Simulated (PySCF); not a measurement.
# Ways to converge the SCF of TlCl, part 4 of 4

PySCF 2.14.0; each run moves one setting of the base script, with the edits that it forces. The steps go on from the part before.

## (7) Initial guess core

Run 5 changes initial guess: minao → core.

input.py

```python
from pyscf import gto, scf
from pyscf.geomopt.geometric_solver import optimize

mol = gto.M(
    atom='Tl 0 0 0; Cl 0 0 2.4',
    basis='def2-svp',
    ecp={'Tl': 'def2-svp'},
    charge=0,
    spin=0,
    verbose=4,
)
mf = scf.RHF(mol)
mf.init_guess = 'core'
mf.kernel()
mol_eq = optimize(mf, maxsteps=30)
print('optimised geometry (angstrom)')
print(mol_eq.tostring('raw'))
print('orbital energies (hartree):', mf.mo_energy[..., max(0, mol.nelec[1]-3):mol.nelec[0]+3].round(4))
```

Started as:

```console
OMP_NUM_THREADS=1 python input.py
```

The program printed:

```text
[... 22 set-up lines left out, the same as in an earlier log ...]
initial guess = core
[... 13 set-up lines left out, the same as in an earlier log ...]
init E= -608.626095573166
  HOMO = -0.725824685187561  LUMO = -0.40877932959569  gap/eV = 8.62724
cycle= 1 E= -630.716567201979  delta_E= -22.1  |g|= 0.957  |ddm|= 11.8
  HOMO = -0.265103056003412  LUMO = 0.0718415881150944  gap/eV = 9.16873
cycle= 2 E= -630.927664488892  delta_E= -0.211  |g|= 0.306  |ddm|=  2.6
  HOMO = -0.344159704180137  LUMO = 0.0296138260634129  gap/eV = 10.17090
cycle= 3 E= -630.941745841627  delta_E= -0.0141  |g|= 0.025  |ddm|= 0.347
  HOMO = -0.346836798916883  LUMO = 0.0308919004088054  gap/eV = 10.27852
cycle= 4 E= -630.942040172042  delta_E= -0.000294  |g|= 0.00761  |ddm|= 0.0931
  HOMO = -0.346774573537068  LUMO = 0.0299545407468755  gap/eV = 10.25132
cycle= 5 E= -630.94206827436  delta_E= -2.81e-05  |g|= 0.00248  |ddm|= 0.0204
  HOMO = -0.347308646472634  LUMO = 0.0296369920767035  gap/eV = 10.25721
cycle= 6 E= -630.942074178321  delta_E= -5.9e-06  |g|= 0.000478  |ddm|= 0.0148
  HOMO = -0.347216443941669  LUMO = 0.0296545545212137  gap/eV = 10.25518
cycle= 7 E= -630.942074411522  delta_E= -2.33e-07  |g|= 0.00017  |ddm|= 0.00192
  HOMO = -0.347182568185374  LUMO = 0.0296632785753726  gap/eV = 10.25450
cycle= 8 E= -630.942074446538  delta_E= -3.5e-08  |g|= 3.38e-05  |ddm|= 0.000613
  HOMO = -0.347178405943104  LUMO = 0.0296636465305618  gap/eV = 10.25439
cycle= 9 E= -630.94207444782  delta_E= -1.28e-09  |g|= 4.38e-06  |ddm|= 0.000141
  HOMO = -0.347177809158268  LUMO = 0.0296637716754914  gap/eV = 10.25438
cycle= 10 E= -630.942074447838  delta_E= -1.82e-11  |g|= 6.11e-07  |ddm|= 1.78e-05
  HOMO = -0.347177746877662  LUMO = 0.029663771620337  gap/eV = 10.25438
Extra cycle  E= -630.942074447839  delta_E= -7.96e-13  |g|= 1.96e-07  |ddm|= 1.24e-06
converged SCF energy = -630.942074447839
Create scanner for <class 'pyscf.grad.rhf.Gradients'>
Create scanner for <class 'pyscf.scf.hf.RHF'>
input.py

Current date and time:

#|     Arguments passed to driver run_optimizer():      |#
logIni                    <dir>
maxiter                   30
----------------------------------------------------------
Custom engine selected.
Bonds will be generated from interatomic distances less than 1.20 times sum of covalent radii
6 internal coordinates being used (instead of 6 Cartesians)
Internal coordinate system (atoms numbered from 1):
Distance 1-2
Translation-X 1-2
Translation-Y 1-2
Translation-Z 1-2
Rotation-A 1-2
Rotation-B 1-2
Rotation-C 1-2
> ===== Optimization Info: ====
> Job type: Energy minimization
> Maximum number of optimization cycles: 30
> Initial / maximum trust radius (Angstrom): 0.100 / 0.300
> Convergence Criteria:
> Will converge when all 5 criteria are reached:
>  |Delta-E| < 1.00e-06
>  RMS-Grad  < 3.00e-04
>  Max-Grad  < 4.50e-04
>  RMS-Disp  < 1.20e-03
>  Max-Disp  < 1.80e-03
> === End Optimization Info ===

Geometry optimization cycle 1
Cartesian coordinates (Angstrom)
 Atom        New coordinates             dX        dY        dZ
  Tl   0.000000   0.000000   0.000000    0.000000  0.000000  0.000000
  Cl   0.000000   0.000000   2.400000    0.000000  0.000000  0.000000

WARN: Mole.unit (angstrom) is changed to Bohr

New geometry
   1 Tl     0.000000000000   0.000000000000   0.000000000000 AA    0.000000000000   0.000000000000   0.000000000000 Bohr
   2 Cl     0.000000000000   0.000000000000   2.400000000000 AA    0.000000000000   0.000000000000   4.535342698956 Bohr

******** <class 'pyscf.scf.hf.RHF_Scanner'> ********
method = RHF_Scanner
initial guess = core
damping factor = 0
level_shift factor = 0
DIIS = <class 'pyscf.scf.diis.CDIIS'>
diis_start_cycle = 1
diis_space = 8
diis_damp = 0
SCF conv_tol = 1e-09
SCF conv_tol_grad = None
SCF max_cycles = 50
direct_scf = True
direct_scf_tol = 1e-13
Set gradient conv threshold to 3.16228e-05
init E= -630.942074447839
  HOMO = -0.347177749941125  LUMO = 0.0296637723675064  gap/eV = 10.25438
cycle= 1 E= -630.942074447839  delta_E= -5.68e-13  |g|= 7.98e-08  |ddm|= 4.07e-07
  HOMO = -0.347177739771688  LUMO = 0.029663772268816  gap/eV = 10.25438
Extra cycle  E= -630.942074447839  delta_E= 2.27e-13  |g|= 3.1e-08  |ddm|= 1.75e-07
converged SCF energy = -630.942074447839

******** <class 'pyscf.grad.rhf.Gradients_Scanner'> for <class 'pyscf.scf.hf.RHF_Scanner'> ********
unit = Eh/Bohr
--------------- RHF_Scanner gradients ---------------
         x                y                z
0 Tl     0.0000000000    -0.0000000000     0.0339274132
1 Cl    -0.0000000000     0.0000000000    -0.0339274132
----------------------------------------------
cycle 1: E = -630.942074448  dE = -630.942  norm(grad) = 0.0479806
Step    0 : Gradient = 3.393e-02/3.393e-02 (rms/max) Energy = -630.9420744478
Hessian Eigenvalues: 5.00000e-02 5.00000e-02 5.00000e-02 ... 5.00000e-02 5.00000e-02 1.15441e-01

Geometry optimization cycle 2
Cartesian coordinates (Angstrom)
 Atom        New coordinates             dX        dY        dZ
  Tl  -0.000000   0.000000  -0.077761   -0.000000  0.000000 -0.077761
  Cl   0.000000  -0.000000   2.477761    0.000000 -0.000000  0.077761
New geometry
   1 Tl    -0.000000000000   0.000000000000  -0.077760888904 AA   -0.000000000000   0.000000000000  -0.146946783231 Bohr
   2 Cl     0.000000000000  -0.000000000000   2.477760888904 AA    0.000000000000  -0.000000000000   4.682289482187 Bohr

******** <class 'pyscf.scf.hf.RHF_Scanner'> ********
method = RHF_Scanner
initial guess = core
damping factor = 0
level_shift factor = 0
DIIS = <class 'pyscf.scf.diis.CDIIS'>
diis_start_cycle = 1
diis_space = 8
diis_damp = 0
SCF conv_tol = 1e-09
SCF conv_tol_grad = None
SCF max_cycles = 50
direct_scf = True
direct_scf_tol = 1e-13
Set gradient conv threshold to 3.16228e-05
init E= -630.921265735142
  HOMO = -0.367202530691086  LUMO = 0.0180084657242027  gap/eV = 10.48213
cycle= 1 E= -630.945892307375  delta_E= -0.0246  |g|= 0.0315  |ddm|= 0.163
  HOMO = -0.348690118367644  LUMO = 0.0214732573345983  gap/eV = 10.07266
cycle= 2 E= -630.946209843147  delta_E= -0.000318  |g|= 0.0131  |ddm|= 0.0666
  HOMO = -0.351418979578133  LUMO = 0.022148524366874  gap/eV = 10.16529
cycle= 3 E= -630.946252900502  delta_E= -4.31e-05  |g|= 0.0016  |ddm|= 0.0169
  HOMO = -0.351304857769591  LUMO = 0.0222335870488877  gap/eV = 10.16450
cycle= 4 E= -630.946254927067  delta_E= -2.03e-06  |g|= 0.000531  |ddm|= 0.0056
  HOMO = -0.35121772962039  LUMO = 0.0223139305479063  gap/eV = 10.16431
cycle= 5 E= -630.946255196827  delta_E= -2.7e-07  |g|= 0.000134  |ddm|= 0.00203
  HOMO = -0.35119931386102  LUMO = 0.0223047293627175  gap/eV = 10.16356
cycle= 6 E= -630.946255214244  delta_E= -1.74e-08  |g|= 3.95e-05  |ddm|= 0.000383
  HOMO = -0.351188434406781  LUMO = 0.0223065375749608  gap/eV = 10.16332
cycle= 7 E= -630.946255216674  delta_E= -2.43e-09  |g|= 1.12e-05  |ddm|= 0.000165
  HOMO = -0.351188183051078  LUMO = 0.0223062617011765  gap/eV = 10.16330
cycle= 8 E= -630.946255216834  delta_E= -1.6e-10  |g|= 2.16e-06  |ddm|= 5.02e-05
  HOMO = -0.351188082006552  LUMO = 0.0223063685160292  gap/eV = 10.16330
Extra cycle  E= -630.946255216836  delta_E= -2.16e-12  |g|= 8.4e-07  |ddm|= 5.36e-06
converged SCF energy = -630.946255216836

******** <class 'pyscf.grad.rhf.Gradients_Scanner'> for <class 'pyscf.scf.hf.RHF_Scanner'> ********
unit = Eh/Bohr
--------------- RHF_Scanner gradients ---------------
         x                y                z
0 Tl     0.0000000000     0.0000000000    -0.0020237025
1 Cl    -0.0000000000    -0.0000000000     0.0020237025
----------------------------------------------
cycle 2: E = -630.946255217  dE = -0.00418077  norm(grad) = 0.00286195
Step    1 : Displace = 7.776e-02/7.776e-02 (rms/max) Trust = 1.000e-01 (=) Grad = 2.024e-03/2.024e-03 (rms/max) E (change) = -630.9462552168 (-4.181e-03) Quality = 0.839
Hessian Eigenvalues: 5.00000e-02 5.00000e-02 5.00000e-02 ... 5.00000e-02 5.00000e-02 1.22327e-01

Geometry optimization cycle 3
Cartesian coordinates (Angstrom)
 Atom        New coordinates             dX        dY        dZ
  Tl  -0.000000   0.000000  -0.073384   -0.000000 -0.000000  0.004377
  Cl   0.000000  -0.000000   2.473384    0.000000  0.000000 -0.004377
New geometry
   1 Tl    -0.000000000000   0.000000000000  -0.073383697802 AA   -0.000000000000   0.000000000000  -0.138675090853 Bohr
   2 Cl     0.000000000000  -0.000000000000   2.473383697801 AA    0.000000000000  -0.000000000000   4.674017789808 Bohr

******** <class 'pyscf.scf.hf.RHF_Scanner'> ********
method = RHF_Scanner
initial guess = core
damping factor = 0
level_shift factor = 0
DIIS = <class 'pyscf.scf.diis.CDIIS'>
diis_start_cycle = 1
diis_space = 8
diis_damp = 0
SCF conv_tol = 1e-09
SCF conv_tol_grad = None
SCF max_cycles = 50
direct_scf = True
direct_scf_tol = 1e-13
Set gradient conv threshold to 3.16228e-05
init E= -630.948075612336
  HOMO = -0.350153691569082  LUMO = 0.0230197048095428  gap/eV = 10.15457
cycle= 1 E= -630.946275109615  delta_E= 0.0018  |g|= 0.00178  |ddm|= 0.00871
  HOMO = -0.35125806660898  LUMO = 0.0227522107252851  gap/eV = 10.17734
cycle= 2 E= -630.946276115764  delta_E= -1.01e-06  |g|= 0.00073  |ddm|= 0.00359
  HOMO = -0.351101771586553  LUMO = 0.0227262378564973  gap/eV = 10.17238
cycle= 3 E= -630.946276247827  delta_E= -1.32e-07  |g|= 8.6e-05  |ddm|= 0.000937
  HOMO = -0.351106528071356  LUMO = 0.0227236367012589  gap/eV = 10.17244
cycle= 4 E= -630.9462762537  delta_E= -5.87e-09  |g|= 2.99e-05  |ddm|= 0.000296
  HOMO = -0.351111063850049  LUMO = 0.0227191211933983  gap/eV = 10.17244
cycle= 5 E= -630.946276254558  delta_E= -8.58e-10  |g|= 7.85e-06  |ddm|= 0.000113
  HOMO = -0.351111968661607  LUMO = 0.0227198961332401  gap/eV = 10.17248
Extra cycle  E= -630.946276254612  delta_E= -5.32e-11  |g|= 3.44e-06  |ddm|= 1.76e-05
converged SCF energy = -630.946276254612

******** <class 'pyscf.grad.rhf.Gradients_Scanner'> for <class 'pyscf.scf.hf.RHF_Scanner'> ********
unit = Eh/Bohr
--------------- RHF_Scanner gradients ---------------
         x                y                z
0 Tl     0.0000000000     0.0000000000    -0.0005107906
1 Cl    -0.0000000000    -0.0000000000     0.0005107906
----------------------------------------------
cycle 3: E = -630.946276255  dE = -2.10378e-05  norm(grad) = 0.000722367
Step    2 : Displace = 4.377e-03/4.377e-03 (rms/max) Trust = 1.414e-01 (+) Grad = 5.108e-04/5.108e-04 (rms/max) E (change) = -630.9462762546 (-2.104e-05) Quality = 1.257
Hessian Eigenvalues: 5.00000e-02 5.00000e-02 5.00000e-02 ... 5.00000e-02 5.00000e-02 9.14512e-02

Geometry optimization cycle 4
Cartesian coordinates (Angstrom)
 Atom        New coordinates             dX        dY        dZ
  Tl  -0.000000  -0.000000  -0.071906   -0.000000 -0.000000  0.001478
  Cl   0.000000   0.000000   2.471906    0.000000  0.000000 -0.001478
New geometry
   1 Tl    -0.000000000000  -0.000000000000  -0.071905866657 AA   -0.000000000000  -0.000000000000  -0.135882394731 Bohr
   2 Cl     0.000000000000   0.000000000000   2.471905866656 AA    0.000000000000   0.000000000000   4.671225093686 Bohr

******** <class 'pyscf.scf.hf.RHF_Scanner'> ********
method = RHF_Scanner
initial guess = core
damping factor = 0
level_shift factor = 0
DIIS = <class 'pyscf.scf.diis.CDIIS'>
diis_start_cycle = 1
diis_space = 8
diis_damp = 0
SCF conv_tol = 1e-09
SCF conv_tol_grad = None
SCF max_cycles = 50
direct_scf = True
direct_scf_tol = 1e-13
Set gradient conv threshold to 3.16228e-05
init E= -630.946883185371
  HOMO = -0.350760226340419  LUMO = 0.0229594773612633  gap/eV = 10.16943
cycle= 1 E= -630.946277521868  delta_E= 0.000606  |g|= 0.000603  |ddm|= 0.00296
  HOMO = -0.351131652809379  LUMO = 0.0228703461394876  gap/eV = 10.17711
cycle= 2 E= -630.946277637064  delta_E= -1.15e-07  |g|= 0.000247  |ddm|= 0.00122
  HOMO = -0.351079381746621  LUMO = 0.0228613785517443  gap/eV = 10.17545
cycle= 3 E= -630.946277652227  delta_E= -1.52e-08  |g|= 2.94e-05  |ddm|= 0.000317
  HOMO = -0.351081105324228  LUMO = 0.0228604525078968  gap/eV = 10.17547
cycle= 4 E= -630.946277652919  delta_E= -6.92e-10  |g|= 1.02e-05  |ddm|= 0.000101
  HOMO = -0.351082272550981  LUMO = 0.022859182066723  gap/eV = 10.17547
Extra cycle  E= -630.946277653007  delta_E= -8.77e-11  |g|= 4.23e-06  |ddm|= 2.79e-05
converged SCF energy = -630.946277653007

******** <class 'pyscf.grad.rhf.Gradients_Scanner'> for <class 'pyscf.scf.hf.RHF_Scanner'> ********
unit = Eh/Bohr
--------------- RHF_Scanner gradients ---------------
         x                y                z
0 Tl    -0.0000000000     0.0000000000     0.0000116996
1 Cl     0.0000000000    -0.0000000000    -0.0000116996
----------------------------------------------
cycle 4: E = -630.946277653  dE = -1.39839e-06  norm(grad) = 1.65457e-05
Step    3 : Displace = 1.478e-03/1.478e-03 (rms/max) Trust = 2.000e-01 (+) Grad = 1.170e-05/1.170e-05 (rms/max) E (change) = -630.9462776530 (-1.398e-06) Quality = 0.980
Hessian Eigenvalues: 5.00000e-02 5.00000e-02 5.00000e-02 ... 5.00000e-02 5.00000e-02 9.35458e-02

Geometry optimization cycle 5
Cartesian coordinates (Angstrom)
 Atom        New coordinates             dX        dY        dZ
  Tl  -0.000000  -0.000000  -0.071939    0.000000 -0.000000 -0.000033
  Cl   0.000000   0.000000   2.471939   -0.000000  0.000000  0.000033
New geometry
   1 Tl    -0.000000000000  -0.000000000000  -0.071938958174 AA   -0.000000000000  -0.000000000000  -0.135944928635 Bohr
   2 Cl     0.000000000000   0.000000000000   2.471938958173 AA    0.000000000000   0.000000000000   4.671287627591 Bohr

******** <class 'pyscf.scf.hf.RHF_Scanner'> ********
method = RHF_Scanner
initial guess = core
damping factor = 0
level_shift factor = 0
DIIS = <class 'pyscf.scf.diis.CDIIS'>
diis_start_cycle = 1
diis_space = 8
diis_damp = 0
SCF conv_tol = 1e-09
SCF conv_tol_grad = None
SCF max_cycles = 50
direct_scf = True
direct_scf_tol = 1e-13
Set gradient conv threshold to 3.16228e-05
init E= -630.946264134868
  HOMO = -0.351090758250671  LUMO = 0.022853893000643  gap/eV = 10.17555
cycle= 1 E= -630.946277653645  delta_E= -1.35e-05  |g|= 1.38e-05  |ddm|= 6.26e-05
  HOMO = -0.351082640353948  LUMO = 0.0228557033398297  gap/eV = 10.17538
cycle= 2 E= -630.946277653702  delta_E= -5.68e-11  |g|= 5.64e-06  |ddm|= 2.7e-05
  HOMO = -0.351084393204526  LUMO = 0.0228559847379388  gap/eV = 10.17544
Extra cycle  E= -630.946277653708  delta_E= -6.37e-12  |g|= 2.13e-06  |ddm|= 9.86e-06
converged SCF energy = -630.946277653708

******** <class 'pyscf.grad.rhf.Gradients_Scanner'> for <class 'pyscf.scf.hf.RHF_Scanner'> ********
unit = Eh/Bohr
--------------- RHF_Scanner gradients ---------------
         x                y                z
0 Tl    -0.0000000000    -0.0000000000    -0.0000001632
1 Cl     0.0000000000     0.0000000000     0.0000001632
----------------------------------------------
cycle 5: E = -630.946277654  dE = -7.01789e-10  norm(grad) = 2.3087e-07
Step    4 : Displace = 3.309e-05/3.309e-05 (rms/max) Trust = 2.828e-01 (+) Grad = 1.632e-07/1.632e-07 (rms/max) E (change) = -630.9462776537 (-7.018e-10) Quality = 0.959
Hessian Eigenvalues: 5.00000e-02 5.00000e-02 5.00000e-02 ... 5.00000e-02 5.00000e-02 9.35458e-02
Converged! =D

    #| If this code has benefited your research, please support us by citing: |#
    #| Wang, L.-P.; Song, C.C. (2016) "Geometry optimization made simple with |#
    #| translation and rotation coordinates", J. Chem, Phys. 144, 214108.     |#
    #|                                     |#
optimised geometry (angstrom)
Tl         -0.00000000       -0.00000000       -0.07193896
Cl          0.00000000        0.00000000        2.47193896
orbital energies (hartree): [-0.4091 -0.4091 -0.3472  0.0297  0.0297  0.1025]
```

Wall time 7.8 s (1 thread of Intel Xeon Platinum 8488C, shared host).

Outcome: at the starting geometry E(SCF) = -630.942074 Eh (no change), 10 cycles, optimised bond 2.544 Å in 5 steps; the optimisation lowers the energy by 0.114 eV.

Relaxation path:

| step | energy from step 1 (hartree) |
| --- | --- |
| 1 | 0.000000 |
| 2 | -0.004181 |
| 3 | -0.004202 |
| 4 | -0.004203 |
| 5 | -0.004203 |

The bond:

| bond | before (Å) | after (Å) | change (Å) |
| --- | --- | --- | --- |
| Tl1–Cl2 | 2.400 | 2.544 | +0.144 |

## (8) All runs together

This closing draws on all 4 parts.

| run | E(SCF) (hartree) | from base (eV) | cycles | gap (eV) | SCF dipole (D) | after the SCF |
| --- | --- | --- | --- | --- | --- | --- |
| base | -630.942074 | 0 | 10 | 10.26 | n/a | bond 2.544 Å, -0.114 eV |
| DIIS space off | -630.942074 | 0.0000 | 12 | 10.26 | n/a | bond 2.544 Å, -0.114 eV |
| smearing width 0.005 hartree | -630.942074 | 0.0000 | 10 | n/a | 3.66 | n/a |
| second-order solver on | -630.942074 | 0.0000 | 3 macro | 10.26 | n/a | bond 2.544 Å, -0.114 eV |
| point-group symmetry on | -630.942074 | 0.0000 | 10 | 10.26 | n/a | bond 2.544 Å, -0.114 eV |
| initial guess core | -630.942074 | 0.0000 | 10 | 10.26 | n/a | bond 2.544 Å, -0.114 eV |

SCF columns refer to the geometry typed in the script.

Wall time on 1 thread of Intel Xeon Platinum 8488C, shared host, start-up included: base 6.9 s; DIIS space off 6.7 s; smearing width 0.005 hartree 0.89 s; second-order solver on 7 s; point-group symmetry on 6.6 s; initial guess core 7.8 s.

Distance from each run's final energy (log10 hartree) by cycle:

| run | cycle 1 | cycle 2 | cycle 3 | cycle 5 | cycle 8 | cycle 12 |
| --- | --- | --- | --- | --- | --- | --- |
| base | -0.6 | -1.8 | -3.5 | -5.2 | -8.9 | done |
| DIIS space off | -0.6 | -1.8 | -2.8 | -4.6 | -6.9 | -9.8 |
| smearing width 0.005 hartree | -0.6 | -1.8 | -3.5 | -5.2 | -8.9 | done |
| second-order solver on | -2.5 | < -11 | < -11 | done | done | done |
| point-group symmetry on | -0.6 | -1.8 | -3.5 | -5.2 | -8.9 | done |
| initial guess core | -0.6 | -1.8 | -3.5 | -5.2 | -8.9 | done |

What this shows: No change of the SCF energy comes from DIIS space off or smearing width 0.005 hartree or second-order solver on or point-group symmetry on or initial guess core. PySCF falls back to minao for a guess that it doesn't know or can't read, so that run repeats the base. With DIIS space off, smearing width 0.005 hartree, point-group symmetry on, initial guess core the path hardly changes: 10 to 12 cycles against 10.
